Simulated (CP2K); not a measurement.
# One shape, several levels: InSiH4SClO (SMILES [SiH3][O][In]([SH])[Cl])

We compute a comparison of 3 runs (PM3, GFN2-xTB, GFN1-xTB) of InSiH4SClO. 

Program for the calculation: CP2K 2026.2.

1 further run of the same task is left out (it didn't finish).

## 1. The molecule

The species is InSiH4SClO (9 atoms), meant as a singlet with charge 0. As SMILES, `[SiH3][O][In]([SH])[Cl]`. Geometry: a GFN2-xTB relaxation, a rough one for these elements and not checked as a minimum. This is one conformer, not always the lowest.

Bond lengths: Si1–O2 1.613 Å, O2–In3 1.973 Å, In3–S4 2.413 Å, In3–Cl5 2.287 Å, Si1–H6 1.461 Å, Si1–H7 1.471 Å, Si1–H8 1.478 Å, S4–H9 1.330 Å. Some angles: Si1–O2–In3 140.1°, O2–In3–S4 115.1°, O2–In3–Cl5 113.1°, S4–In3–Cl5 131.7°, O2–Si1–H6 102.8°, O2–Si1–H7 109.9°, O2–Si1–H8 110.1°, In3–S4–H9 90.9°, H6–Si1–H7 113.4°, H6–Si1–H8 112.0°.

## 2. A single-point energy at PM3 (run 1)

The input, molecule.xyz:

```xyz
9

Si     1.497780    -0.003660     0.720170
O      0.329610     0.880140     0.044860
In    -1.354570     0.652210    -0.957630
S     -2.471860    -1.459320    -0.614710
Cl    -1.925370     2.494850    -2.185810
H      2.296860     0.997050     1.422820
H      2.246440    -0.724500    -0.320820
H      0.912060    -0.994600     1.647280
H     -1.530950    -1.842180     0.243830
```

The input, qs.inp:

```
&GLOBAL
  PROJECT_NAME qs
  RUN_TYPE ENERGY
  PRINT_LEVEL MEDIUM
&END GLOBAL

&FORCE_EVAL
  METHOD QS
  &DFT
    ! Quickstep
    &QS
      METHOD PM3
      EPS_DEFAULT 1.0E-10
      &SE
        &COULOMB
          CUTOFF [angstrom] 50
          RC_RANGE [angstrom] 0
        &END COULOMB
        &EXCHANGE
          CUTOFF [angstrom] 50
          RC_RANGE [angstrom] 0
        &END EXCHANGE
      &END SE
    &END QS
    &POISSON
      PERIODIC NONE
      POISSON_SOLVER ANALYTIC
    &END POISSON
    &SCF
      SCF_GUESS ATOMIC
      EPS_SCF 1.0E-07
      MAX_SCF 95
      &DIAGONALIZATION
        ALGORITHM STANDARD
      &END DIAGONALIZATION
      &MIXING
        METHOD DIRECT_P_MIXING
        ALPHA 0.1
      &END MIXING
    &END SCF
    &PRINT
      &MOMENTS
        PERIODIC F
        REFERENCE COM
        MAX_MOMENT 1
      &END MOMENTS
      &MO ON
        ENERGIES T
        OCCUPATION_NUMBERS T
        NDIGITS 6
        &EACH
          QS_SCF 0
        &END EACH
        ADD_LAST NUMERIC
      &END MO
      &HIRSHFELD OFF
      &END HIRSHFELD
    &END PRINT
  &END DFT
  &SUBSYS
    &CELL
      ABC 16.8 16.3 15.8
      PERIODIC NONE
    &END CELL
    &TOPOLOGY
      COORD_FILE_NAME molecule.xyz
      COORD_FILE_FORMAT XYZ
      &CENTER_COORDINATES
      &END CENTER_COORDINATES
    &END TOPOLOGY
  &END SUBSYS
&END FORCE_EVAL
```

Run with:

```
OMP_NUM_THREADS=1 cp2k.psmp -i qs.inp > qs.out 2>&1
```

Output:

```text
CP2K| version string:                                       CP2K version 2026.2
[...]
 GLOBAL| Method name                                                        CP2K
[...]
 GLOBAL| Run type                                                         ENERGY
[...]
                             - Atoms:                                          9
[...]
                             - Spherical basis functions:                     24
[...]
 Number of electrons:                                                         30
[...]
     1 P_Mix/Diag. 0.10E+00    0.0     0.64496923       -31.6081873341 -3.16E+01
[...]
    41 DIIS/Diag.  0.51E-07    0.0     0.00000009       -36.2406907624  0.00E+00
  *** SCF run converged in    41 steps ***
  Core-core repulsion energy [eV]:                           1525.59971035504236
  Core Hamiltonian energy [eV]:                             -1503.76564475095233
  Two-electron integral energy [eV]:                        -2015.98682633202952
  Electronic energy [eV]:                                   -2511.75905791696732
  Total energy [eV]:                                         -986.15934756192485
  Atomic reference energy [eV]:                               983.01944130843867
  Heat of formation [kcal/mol]:                               -72.40796408306639
[...]
 SE_DIPOLE| Moment [Debye]         -1.19118510       0.85415187      -0.84570807
 SE_DIPOLE| Derivative [a.u.]       0.00000000       0.00000000       0.00000000
 ENERGY| Total FORCE_EVAL ( QS ) energy [hartree]            -36.240690762381796
[...]
```

Wall time 1.4 s (1 thread of Intel Xeon Platinum 8259CL at 2.50GHz (Skylake/Cascade Lake), shared host); peak memory 0.19 GiB.

## 3. Energy and gradient at GFN2-xTB (run 2)

The input, molecule.inp:

```
&GLOBAL
   PROJECT molecule
   RUN_TYPE ENERGY_FORCE
   PRINT_LEVEL MEDIUM
&END

&FORCE_EVAL
   METHOD QS
   &DFT
      CHARGE 0
      MULTIPLICITY 1
      &QS
         METHOD XTB
         EPS_DEFAULT 1.0E-08
         &XTB
            GFN_TYPE TBLITE
            &TBLITE
               METHOD GFN2
            &END
            CHECK_ATOMIC_CHARGES F
         &END
      &END
      &POISSON
         PERIODIC NONE
         POISSON_SOLVER ANALYTIC
      &END
      ! self-consistent field
      &SCF
         SCF_GUESS ATOMIC
         EPS_SCF 1.0E-07
         MAX_SCF 75
         ADDED_MOS 2
         &DIAGONALIZATION
            ALGORITHM STANDARD
         &END
         &MIXING
            METHOD DIRECT_P_MIXING
            ALPHA 0.2
         &END
         &SMEAR ON
            METHOD FERMI_DIRAC
            ELECTRONIC_TEMPERATURE [K] 300
         &END
      &END
      ! extra output
      &PRINT
         &MOMENTS
            PERIODIC F
            REFERENCE COM
            MAX_MOMENT 1
         &END
         &MO ON
            ENERGIES T
            OCCUPATION_NUMBERS T
            NDIGITS 6
            &EACH
               QS_SCF 0
            &END
            ADD_LAST NUMERIC
         &END
         &HIRSHFELD OFF
         &END
      &END
   &END
   &SUBSYS
      &CELL
         ABC [angstrom] 16.8 16.3 15.8
         PERIODIC NONE
      &END
      &COORD
         Si     1.497780    -0.003660     0.720170
         O      0.329610     0.880140     0.044860
         In    -1.354570     0.652210    -0.957630
         S     -2.471860    -1.459320    -0.614710
         Cl    -1.925370     2.494850    -2.185810
         H      2.296860     0.997050     1.422820
         H      2.246440    -0.724500    -0.320820
         H      0.912060    -0.994600     1.647280
         H     -1.530950    -1.842180     0.243830
      &END
      &TOPOLOGY
         &CENTER_COORDINATES
         &END
      &END
   &END
   ! extra output
   &PRINT
      &FORCES ON
      &END
   &END
&END
```

Run with:

```
OMP_NUM_THREADS=1 cp2k.psmp -i molecule.inp > molecule.out 2>&1
```

Output:

```text
CP2K| version string:                                       CP2K version 2026.2
[...]
 GLOBAL| Method name                                                        CP2K
[...]
 GLOBAL| Run type                                                   ENERGY_FORCE
[...]
                             - Atoms:                                          9
[...]
                             - Spherical basis functions:                     44
[...]
 Number of electrons:                                                         30
[...]
  *** SCF run converged in    23 steps ***
[...]
  Fermi energy:                                                -0.36571911883738
[...]
 ENERGY| Total FORCE_EVAL ( QS ) energy [hartree]            -16.997450649215171
 FORCES| Atomic forces [hartree/bohr]
 FORCES|   Atom     x               y               z               |f|
 FORCES|      1  3.06774556E-05 -2.49660925E-06  3.51922597E-05   4.67529088E-05
 FORCES|      2 -8.92606416E-05 -3.80209457E-05  2.73840321E-06   9.70595348E-05
 FORCES|      3 -6.13668866E-05  2.00985852E-04 -1.62237755E-04   2.65485021E-04
 FORCES|      4  1.12299405E-04  5.35082102E-05  7.85414033E-05   1.47115727E-04
 FORCES|      5  5.06225894E-05 -1.32319104E-04  1.12367291E-04   1.80824224E-04
 FORCES|      6  9.48188434E-06  1.06996568E-05 -4.29744488E-05   4.52900876E-05
 FORCES|      7 -2.97471620E-05 -3.48645328E-05  1.05460636E-05   4.70281698E-05
 FORCES|      8 -2.71695547E-06  1.88285727E-05  2.89281983E-05   3.46227909E-05
 FORCES|      9 -1.99896889E-05 -7.63211002E-05 -6.31014151E-05   1.01026168E-04
 FORCES| Sum    -1.08155943E-16 -6.47810798E-18  3.83400993E-17
 FORCES| Total atomic force                                       1.14933185E-16
[...]
```

It took 1.6 s on 1 thread of Intel Xeon Platinum 8259CL at 2.50GHz (Skylake/Cascade Lake), shared host; peak memory 0.19 GiB.

## 4. Energy and gradient at GFN1-xTB (run 3)

molecule.xyz is that of step 2.

The input, run.inp:

```
&GLOBAL
   PROJECT run
   RUN_TYPE ENERGY_FORCE
   PRINT_LEVEL MEDIUM
&END GLOBAL

&FORCE_EVAL
   METHOD Quickstep
   &DFT
      &QS
         METHOD XTB
         EPS_DEFAULT 1.0E-10
         &XTB
            GFN_TYPE 1
            CHECK_ATOMIC_CHARGES F
         &END XTB
      &END QS
      # no periodic images
      &POISSON
         PERIODIC NONE
         POISSON_SOLVER ANALYTIC
      &END POISSON
      &SCF
         SCF_GUESS ATOMIC
         EPS_SCF 1.0E-07
         MAX_SCF 150
         ADDED_MOS 4
         &DIAGONALIZATION
            ALGORITHM STANDARD
         &END DIAGONALIZATION
         &MIXING
            METHOD DIRECT_P_MIXING
            ALPHA 0.4
         &END MIXING
         &SMEAR ON
            METHOD FERMI_DIRAC
            ELECTRONIC_TEMPERATURE [K] 300
         &END SMEAR
      &END SCF
      # extra output
      &PRINT
         &MOMENTS
            PERIODIC F
            REFERENCE COM
            MAX_MOMENT 1
         &END MOMENTS
         &MO ON
            ENERGIES T
            OCCUPATION_NUMBERS T
            NDIGITS 6
            &EACH
               QS_SCF 0
            &END EACH
            ADD_LAST NUMERIC
         &END MO
         &HIRSHFELD OFF
         &END HIRSHFELD
      &END PRINT
   &END DFT
   # atoms, cell and kinds
   &SUBSYS
      &CELL
         ABC 20.8 20.3 19.8
         PERIODIC NONE
      &END CELL
      &TOPOLOGY
         COORD_FILE_NAME molecule.xyz
         COORD_FILE_FORMAT XYZ
         &CENTER_COORDINATES
         &END CENTER_COORDINATES
      &END TOPOLOGY
   &END SUBSYS
   # extra output
   &PRINT
      &FORCES ON
      &END FORCES
   &END PRINT
&END FORCE_EVAL
```

Run with:

```
OMP_NUM_THREADS=1 cp2k.psmp -i run.inp > run.out 2>&1
```

Output:

```text
CP2K| version string:                                       CP2K version 2026.2
[...]
 GLOBAL| Method name                                                        CP2K
[...]
 GLOBAL| Run type                                                   ENERGY_FORCE
[...]
                             - Atoms:                                          9
[...]
                             - Spherical basis functions:                     48
[...]
 Number of electrons:                                                         30
[...]
     1 P_Mix/Diag. 0.40E+00    0.0     1.04578299       -18.1834910375 -1.82E+01
[...]
    23 DIIS/Diag.  0.52E-07    0.0     0.00000004       -18.3558620417 -3.91E-14
  *** SCF run converged in    23 steps ***
[...]
 ENERGY| Total FORCE_EVAL ( QS ) energy [hartree]            -18.355862041668843
 FORCES| Atomic forces [hartree/bohr]
 FORCES|   Atom     x               y               z               |f|
 FORCES|      1 -2.91801415E-03  6.98546179E-03 -1.83901462E-04   7.57266814E-03
 FORCES|      2  1.36189517E-02 -9.71807135E-03  7.81025827E-03   1.84639349E-02
 FORCES|      3 -1.74397105E-02 -1.44792953E-02 -2.44276219E-03   2.27982584E-02
 FORCES|      4  7.89454815E-03  1.05877971E-02  1.18406477E-04   1.32075493E-02
 FORCES|      5 -2.65306042E-03  6.62994297E-03 -4.89389661E-03   8.65708366E-03
 FORCES|      6  1.00224664E-03 -6.32826129E-03 -7.73571552E-04   6.45366580E-03
 FORCES|      7 -1.16612153E-03  2.78300174E-03  5.47410320E-03   6.25065948E-03
 FORCES|      8  4.42156076E-03  4.41289489E-03 -3.48425930E-03   7.15289478E-03
 FORCES|      9 -2.76040063E-03 -8.73470505E-04 -1.62437684E-03   3.31984374E-03
 FORCES| Sum    -1.93855348E-16 -4.18502039E-17 -1.12757026E-16
 FORCES| Total atomic force                                       2.28134790E-16
[...]
```

Wall time 1.6 s (1 thread of Intel Xeon Platinum 8259CL at 2.50GHz (Skylake/Cascade Lake), shared host); peak memory 0.19 GiB.

## 5. The series

| run | level | task | iteration cap | energy (Eh) | dipole moment (D) | HOMO energy (eV) | wall time |
| --- | --- | --- | --- | --- | --- | --- | --- |
| 1 | PM3 | energy | 95 | -36.240691 | 1.69 | -9.91 | 1.4 s |
| 2 | GFN2-xTB | gradient | 75 | -16.997451 | 2.26 | -11.28 | 1.6 s |
| 3 | GFN1-xTB | gradient | 150 | -18.355862 | 2.70 | -11.62 | 1.6 s |

## 6. Outcome

| quantity | value |
| --- | --- |
| run 3: total energy | -18.35586 Eh |
| run 3: dipole moment (from atomic charges alone) | 2.70 D |
| run 3: HOMO energy | -11.62 eV |
| run 3: LUMO energy | -7.61 eV |
| run 3: HOMO–LUMO gap | 4.01 eV |
| run 3: dispersion energy | -9.92 kJ/mol |
| run 3: largest force on an atom | 1.172 eV/Å |

The dipole moment (its size) runs from 1.69 D (PM3) to 2.70 D (GFN1-xTB). Some of these are taken from atomic charges alone. Force-field and semi-empirical energies have zeros of their own, so their totals don't compare. All runs together took 4.7 s, the longest 1.6 s.
